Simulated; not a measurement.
**ScSb2N3: from a guess to a relaxed structure**

The task: take a trial cell of ScSb2N3 to zero force and stress.

Computed with an electronic-structure code (DFT PBE, scalar-relativistic, plane waves, PAW, unless a step's input says otherwise).

**1. The structure to begin with**

It takes space group P6mm (No. 183, hexagonal). Conventional cell: a = 5.011 Å, b = 5.011 Å, c = 5.742 Å, α = 90.00°, β = 90.00°, γ = 120.00°. Around Sc (site symmetry 6mm) lie 1 N at 1.83 Å. Sb (site symmetry 3m) has 1 N at 1.74 Å as nearest neighbours. N (site symmetry 6mm) is surrounded by 1 Sc at 1.83 Å. N (site symmetry 3m) is surrounded by 1 Sb at 1.74 Å.

Coordinates:

```cif
data_structure
_symmetry_space_group_name_H-M 'P6mm'
_symmetry_Int_Tables_number 183
_cell_length_a 5.0114
_cell_length_b 5.0114
_cell_length_c 5.7420
_cell_angle_alpha 90.000
_cell_angle_beta 90.000
_cell_angle_gamma 120.000
_cell_volume 124.89
loop_
_atom_site_label
_atom_site_type_symbol
_atom_site_symmetry_multiplicity
_atom_site_Wyckoff_symbol
_atom_site_fract_x
_atom_site_fract_y
_atom_site_fract_z
_atom_site_occupancy
Sc1 Sc 1 a 0.00000 0.00000 0.99249 1
Sb1 Sb 2 b 0.33333 0.66667 0.07203 1
N1 N 1 a 0.00000 0.00000 0.31139 1
N2 N 2 b 0.33333 0.66667 0.37504 1
```

Recipe of the guess: random cell by space group and Wyckoff sites (P6mm, No. 183). The dimensions are guesses.

**2. A first look at the guess**

File input.yaml:

```yaml
crystal:
  lattice:
    - [5.01142933, 0.0, 0.0]
    - [-2.50571467, 4.34002511, 0.0]
    - [0.0, 0.0, 5.74200909]
  atoms:
    - { symbol: Sc, position: [0.0, 0.0, 0.9924877] }
    - { symbol: Sb, position: [0.33333333, 0.66666667, 0.07202824] }
    - { symbol: Sb, position: [0.66666667, 0.33333333, 0.07202824] }
    - { symbol: "N", position: [0.0, 0.0, 0.31138952] }
    - { symbol: "N", position: [0.33333333, 0.66666667, 0.37504264] }
    - { symbol: "N", position: [0.66666667, 0.33333333, 0.37504264] }
basis:
  ecutwfc: 420
kpoints:
  mp_grid: { grid: [6, 6, 4] }
hamiltonian:
  xc: pbe
scf:
  occupations: { method: gaussian, width: 0.1 }
  lower_state_search: "off"
output:
  forces: true
  stress: true
  eigenvalues: true
```

Started as:

```console
$ dft run input.yaml --threads 1 --pin off --max-ram 2560MiB --backend cpu --events-out ev --progress --plain --runs-dir out
```

Standard output, cut to the lines that bear on the results:

```text
[...]
SCF converged after 9 iterations
Free energy (F): -16243.537594 eV
[...]
E sigma→0 (E₀):  -16243.518042 eV
Entropy (-TS):   -0.039104 eV (-6.517 meV/atom)
Fermi energy:    6.157040 eV
[...]
--- Forces (eV/Å), atoms counted from 1 ---
  atom   1  Sc    -0.00000000    -0.00000000    -2.87050040
  atom   2  Sb    -0.00000000    -0.00000000    -7.76456884
  atom   3  Sb    -0.00000000    -0.00000000    -7.76456884
  atom   4  N      0.00000000     0.00000000     1.23762637
  atom   5  N     -0.00000000     0.00000000     8.58091534
  atom   6  N      0.00000000     0.00000000     8.58091534
[...]
--- Stress (GPa, compression-positive) ---
       13.089463       0.000000       0.000000
        0.000000      13.089463       0.000000
        0.000000       0.000000      37.140146
  P = ⅓ Tr σ = 21.1064 GPa (211.064 kbar)
--- Band table (eV; the first three rows and the last of 21) ---
[...]
```

Wall time 9.3 s (1 thread of Arm Neoverse V1, shared host); peak memory 0.37 GiB.

The probe gives pressure 21.1 GPa, largest force 8.58 eV/Å, gap on this mesh none (metal). A guess like this is first relaxed loosely on the coarse mesh.

(Continued in part 2 of 4.)
